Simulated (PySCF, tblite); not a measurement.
**C₅H₇BBrF: geometry, infrared bands and NMR shifts**

Aim: predict the infrared bands and NMR shifts of C₅H₇BBrF (`FB(Br)[C@@H]1C=CCC1`).

Computed with tblite 0.8.0 and PySCF 2.14.0, with density-fitted response routines of our own, on a single molecule in the gas phase. Atoms count from 0, in the outputs and in this text.

## (1) Starting geometry

15 atoms, charge 0, multiplicity 1; geometry from: force field or distance geometry start.

Bonds of the start (Å): F0–B1 1.46, B1–Br2 1.99, B1–C3 1.60, C3–C4 1.48, C4–C5 1.32, C5–C6 1.49, C6–C7 1.54, C7–C3 1.54, C3–H8 1.13, C4–H9 1.09, C5–H10 1.08, C6–H11 1.12, C6–H12 1.11, C7–H13 1.11, C7–H14 1.11.

## (2) Relaxing the molecule with GFN2-xTB

The job: settings as JSON, then the geometry in Å.

```
{"job": {"kind": "relax", "xc": "GFN2-xTB", "basis": "xTB"}, "charge": 0, "multiplicity": 1}
F      3.352700    -0.320200    -0.195600
B      2.015900     0.230200    -0.406500
Br     1.823300     1.996500    -1.302900
C      0.740900    -0.577300     0.115600
C     -0.197600    -0.851500    -0.992900
C     -1.380100    -0.280100    -0.820700
C     -1.443400     0.487100     0.451000
C     -0.094900     0.213800     1.144200
H      1.077600    -1.552600     0.567200
H      0.046100    -1.441800    -1.872800
H     -2.190800    -0.346100    -1.535600
H     -2.297200     0.121500     1.076000
H     -1.566800     1.568200     0.244800
H      0.381100     1.161900     1.455500
H     -0.271200    -0.401600     2.050800
```

The run is started by

```console
> OMP_NUM_THREADS=1 python probes_run.py task.json out
```

This one command runs all jobs of the session in turn.

What it wrote:

```text
step      E/eV     max force
  0    -663.03780    3.584
  1    -663.36686    2.232
  2    -663.44621    2.758
  3    -663.51602    0.806
  4    -663.54351    0.464
  5    -663.56121    0.302
  6    -663.56425    0.179
  7    -663.56724    0.115
  8    -663.56817    0.100
  9    -663.56907    0.091
 10    -663.56958    0.051
 11    -663.56989    0.038
 12    -663.57007    0.029
 13    -663.57021    0.027
 14    -663.57032    0.025
 15    -663.57041    0.026
 16    -663.57052    0.025
 17    -663.57065    0.030
 18    -663.57084    0.039
 19    -663.57110    0.044
 20    -663.57144    0.049
 21    -663.57195    0.064
 22    -663.57276    0.101
 23    -663.57410    0.133
 24    -663.57596    0.137
 25    -663.57822    0.127
 26    -663.58043    0.142
 27    -663.58222    0.160
 28    -663.58397    0.211
 29    -663.58630    0.150
 30    -663.58890    0.132
 31    -663.59025    0.077
 32    -663.59116    0.084
 33    -663.59222    0.084
 34    -663.59325    0.125
 35    -663.59473    0.078
 36    -663.59621    0.086
 37    -663.59740    0.086
 38    -663.59839    0.103
 39    -663.59996    0.115
 40    -663.60146    0.084
 41    -663.60286    0.087
 42    -663.60363    0.149
 43    -663.60457    0.104
 44    -663.60554    0.067
 45    -663.60674    0.046
 46    -663.60711    0.045
 47    -663.60740    0.039
 48    -663.60764    0.036
 49    -663.60783    0.028
 50    -663.60792    0.026
 51    -663.60798    0.025
 52    -663.60806    0.019
 53    -663.60814    0.019
 54    -663.60822    0.018
 55    -663.60829    0.022
 56    -663.60837    0.027
 57    -663.60849    0.029
 58    -663.60865    0.033
 59    -663.60880    0.035
 60    -663.60892    0.027
 61    -663.60901    0.023
 62    -663.60909    0.018
 63    -663.60915    0.019
 64    -663.60918    0.015
 65    -663.60921    0.011
 66    -663.60922    0.008
```

Hardware: 1 thread of Arm Neoverse N1, shared host.

The steps of the relaxation: (not every step is listed)

```tsv
step	energy from step 0 (eV)	largest force (eV/Å)
0	0.0000	3.5843
1	-0.3291	2.2316
2	-0.4084	2.7578
3	-0.4782	0.8060
4	-0.5057	0.4643
5	-0.5234	0.3025
6	-0.5265	0.1786
7	-0.5294	0.1149
8	-0.5304	0.0996
13	-0.5324	0.0273
18	-0.5330	0.0390
23	-0.5363	0.1333
28	-0.5462	0.2112
33	-0.5544	0.0838
38	-0.5606	0.1025
43	-0.5668	0.1041
48	-0.5698	0.0357
53	-0.5703	0.0194
58	-0.5709	0.0334
61	-0.5712	0.0233
62	-0.5713	0.0177
63	-0.5714	0.0193
64	-0.5714	0.0148
65	-0.5714	0.0107
66	-0.5714	0.0083
```

Distances of close pairs at the start and the end, largest changes first:

```tsv
bond	before (Å)	after (Å)	change (Å)
F0–B1	1.461	1.317	-0.144
B1–Br2	1.990	1.876	-0.114
C3–C4	1.478	1.521	+0.043
C3–H8	1.126	1.095	-0.031
C6–H11	1.119	1.090	-0.029
C7–H14	1.110	1.091	-0.019
C7–H13	1.106	1.090	-0.016
C6–H12	1.107	1.093	-0.014
```

The end geometry stands in the next job.

## (3) Infrared spectrum with GFN2-xTB

The job: settings as JSON, then the geometry in Å.

```
{"job": {"kind": "ir", "xc": "GFN2-xTB", "basis": "xTB"}, "charge": 0, "multiplicity": 1}
F      2.952533    -0.282387    -1.046192
B      1.916576     0.294348    -0.472630
Br     1.818151     2.159625    -0.651548
C      0.791630    -0.576218     0.224561
C     -0.150006    -0.982652    -0.898324
C     -1.306951    -0.347929    -0.824459
C     -1.376160     0.572999     0.355123
C     -0.151777     0.170181     1.195962
H      1.222924    -1.469600     0.688152
H      0.158103    -1.682764    -1.655008
H     -2.126651    -0.448007    -1.514036
H     -2.309538     0.463452     0.907679
H     -1.310030     1.611778     0.020011
H      0.325045     1.034792     1.657097
H     -0.458262    -0.509626     1.991700
```

What it wrote:

```text
mode    cm-1     km/mol
  1      33.9      0.09
  2      72.4      0.31
  3     123.5      2.22
  4     163.5      0.56
  5     288.7     14.82
  6     337.4      3.60
  7     404.0      2.18
  8     462.9     46.54
  9     546.4     46.11
 10     678.6      6.50
 11     741.8     29.76
 12     764.8     40.40
 13     841.4     23.26
 14     874.1      1.18
 15     932.2     58.24
 16     963.8     21.08
 17     994.3     49.96
 18    1023.3      4.91
 19    1053.5     31.24
 20    1100.9     11.23
 21    1106.9      2.13
 22    1136.3     10.75
 23    1158.6     16.12
 24    1201.2    103.54
 25    1219.6     81.15
 26    1262.1      2.68
 27    1275.8    170.89
 28    1301.5     52.23
 29    1323.6      2.45
 30    1471.3      5.63
 31    1495.8      9.85
 32    1688.1      2.05
 33    2928.9     23.25
 34    2951.7     19.09
 35    2987.7     43.63
 36    2995.5     48.45
 37    3005.4     31.82
 38    3115.7     10.81
 39    3131.6     43.47
```

Which atoms move in the most intense modes:

```tsv
cm⁻¹	km/mol	atoms
463	46.5	B1 61 %, C3 12 %
932	58.2	B1 29 %, C3 17 %, C7 12 %
994	50.0	C3 19 %, C7 19 %, C6 15 %, B1 10 %
1201	103.5	H13 28 %, B1 20 %, H8 13 %, F0 10 %
1220	81.2	H8 24 %, B1 16 %, H13 10 %
1276	170.9	B1 25 %, H12 14 %, C3 14 %, H8 13 %
1302	52.2	C6 22 %, H12 15 %, H11 13 %, H8 11 %
2996	48.5	H11 66 %, H13 17 %
```

## (4) NMR shieldings: PBE0/pcSseg-1

Settings changed since step 3:

```diff
@@ -1,2 +1,2 @@
-{"job": {"kind": "ir", "xc": "GFN2-xTB", "basis": "xTB"}, "charge": 0, "multiplicity": 1}
+{"job": {"kind": "nmr", "xc": "PBE0", "basis": "pcSseg-1"}, "charge": 0, "multiplicity": 1}
 F      2.952533    -0.282387    -1.046192
```

Level: GIAO PBE0/pcSseg-1 NMR shielding, non-relativistic, gas phase.

What it wrote:

```text
coarse grid: 61016 points
cycle   1  E = -2892.6375344574  dE = -7.672e-02  |g| = 8.628e-01  |ddm| = 3.602e+00
cycle   2  E = -2892.6000959969  dE =  3.744e-02  |g| = 8.252e-01  |ddm| = 8.841e-01
cycle   3  E = -2892.6986836944  dE = -9.859e-02  |g| = 2.168e-01  |ddm| = 6.241e-01
cycle   4  E = -2892.7054879239  dE = -6.804e-03  |g| = 4.797e-02  |ddm| = 1.364e-01
cycle   5  E = -2892.7058306034  dE = -3.427e-04  |g| = 1.422e-02  |ddm| = 4.444e-02
cycle   6  E = -2892.7058762945  dE = -4.569e-05  |g| = 3.552e-03  |ddm| = 1.480e-02
cycle   7  E = -2892.7058789130  dE = -2.618e-06  |g| = 1.467e-03  |ddm| = 4.213e-03
final grid: 129536 points
cycle   8  E = -2892.7058645309  dE =  8.827e-07  |g| = 2.452e-03  |ddm| = 4.124e-03
cycle   9  E = -2892.7058614439  dE =  3.087e-06  |g| = 4.254e-03  |ddm| = 5.646e-03
cycle  10  E = -2892.7058660272  dE = -4.583e-06  |g| = 2.464e-04  |ddm| = 3.632e-03
cycle  11  E = -2892.7058660418  dE = -1.460e-08  |g| = 2.134e-05  |ddm| = 2.218e-04
cycle  12  E = -2892.7058660418  dE = -5.821e-11  |g| = 8.223e-06  |ddm| = 1.944e-05
converged SCF energy = -2892.7058660418

GIAO shielding tensors (ppm)
atom      isotropic    diamagn.    paramagn.     s11        s22        s33       span
  0 F      175.168     463.892    -288.724     21.644    114.551    389.309    367.665
  1 B       50.782     191.402    -140.620      9.486     68.672     74.187     64.701
  2 Br    2369.306    3125.000    -755.694   1842.755   2506.945   2758.218    915.464
  3 C      140.835     251.716    -110.881    124.898    140.212    157.396     32.498
  4 C       52.876     255.479    -202.603    -50.922     75.155    134.395    185.318
  5 C       44.048     254.524    -210.476    -65.675     54.697    143.122    208.797
  6 C      149.508     247.593     -98.085    125.350    152.821    170.353     45.003
  7 C      155.873     245.483     -89.610    132.886    161.796    172.939     40.053
  8 H       28.972      31.002      -2.030     24.808     27.303     34.805      9.997
  9 H       26.029      31.721      -5.693     23.700     26.926     27.459      3.759
 10 H       25.602      30.900      -5.299     24.420     24.834     27.550      3.130
 11 H       29.167      29.490      -0.323     24.636     26.752     36.113     11.477
 12 H       28.747      29.857      -1.110     24.208     28.688     33.343      9.135
 13 H       29.306      30.465      -1.159     25.282     29.337     33.300      8.018
 14 H       29.556      30.082      -0.525     23.844     27.633     37.192     13.348
```

Wall time 65 s (1 thread of Arm Neoverse N1, shared host); peak memory 0.99 GiB.

The references, computed at this level on geometries of the same kind, shield at (ppm): 1H TMS 31.72, 13C TMS 186.9, 19F CFCl3 170.9, 11B BF3·OEt2 100.1, 79Br HBr 2622. Their shielding less the atom's gives the shift. The references are single molecules in the gas phase, so shifts against H2O, NH3, PH3, H3PO4 or CFCl3 are not on the usual liquid scales and can be off by tens of ppm.

```tsv
atoms	environment	σ (ppm)	δ (ppm)	δ scaled to CDCl3
C5	alkene CH	44.0	142.9	137.5
C4	alkene CH	52.9	134.0	128.9
C3	allylic sp3 CH bonded to B	140.8	46.1	43.1
C6	allylic sp3 CH2	149.5	37.4	34.6
C7	sp3 CH2 in a ring	155.9	31.1	28.4
H10	hydrogen on an alkene CH	25.60	6.12	5.87
H9	hydrogen on an alkene CH	26.03	5.69	5.47
H12	hydrogen on an allylic sp3 CH2	28.75	2.97	2.91
H8	hydrogen on an allylic sp3 CH bonded to B	28.97	2.74	2.69
H11	hydrogen on an allylic sp3 CH2	29.17	2.55	2.51
H13	hydrogen on an sp3 CH2 in a ring	29.31	2.41	2.38
H14	hydrogen on an sp3 CH2 in a ring	29.56	2.16	2.14
F0	fluorine bonded to B	175.2	-4.2	–
B1	boron bonded to C, Br, F	50.8	49.3	–
Br2	bromine bonded to B	2369	253	–
```

The scaled column applies a straight-line fit of computed shieldings to shifts measured in CDCl3, with any fitted terms for Cl, Br or S neighbours, and one for carbons that bear F (root-mean-square error 0.16 ppm for H, 1.9 ppm for C).

Charges from the same density, by scheme (e):

```tsv
atoms	Mulliken	IAO	Hirshfeld	ESP fit
F0	-0.26	-0.29	-0.13	-0.20
B1	0.66	0.40	0.22	0.22
Br2	-0.22	-0.02	-0.03	-0.08
C3	-0.42	-0.28	-0.11	0.27
C4	-0.16	-0.16	-0.05	-0.34
C5	-0.12	-0.15	-0.04	-0.19
C6	-0.19	-0.27	-0.07	0.06
C7	-0.17	-0.25	-0.07	-0.29
```

Mayer bond orders: F0–B1 1.16, B1–Br2 1.10, B1–C3 0.93, C3–C4 1.01, C4–C5 1.86, C5–C6 1.04, C6–C7 1.03, C7–C3 1.01.

Ring of atoms C3, C4, C5, C6, C7: NICS(0) -2.8, NICS(1) -3.1, NICS(1)zz -5.5 ppm (means of both faces).

## (5) Summary of results

```
                                   quantity                                         value
  strongest single infrared mode (GFN2-xTB)                         1276 cm⁻¹, 171 km/mol
               zero-point energy (GFN2-xTB)                                 70.3 kcal/mol
     13C shifts against TMS (PBE0/pcSseg-1)            142.9, 134.0, 46.1, 37.4, 31.1 ppm
      1H shifts against TMS (PBE0/pcSseg-1)  6.12, 5.69, 2.97, 2.74, 2.55, 2.41, 2.16 ppm
   19F shifts against CFCl3 (PBE0/pcSseg-1)                                      -4.2 ppm
11B shifts against BF3·OEt2 (PBE0/pcSseg-1)                                      49.3 ppm
    79Br shifts against HBr (PBE0/pcSseg-1)                                       253 ppm
```

**Reading.** Over 66 steps the energy fell by 0.571 eV; of the close pairs, F0–B1 changed most, 1.461 to 1.317 Å. All 39 modes are real, so the xTB geometry is a minimum. The strongest single mode, at 1276 cm⁻¹, has its largest shares on B1, H12, C3 and H8 (the list is cut at 4 atoms). GFN2-xTB is a fitted tight-binding method: band positions and strengths are rough. Its intensities can rank the bands wrongly. At PBE0/pcSseg-1: Shielding is most anisotropic at Br2 (span 915 ppm, paramagnetic term -756 ppm). Spin-orbit coupling is left out, which matters for shieldings and couplings at and beside the heavy atoms.
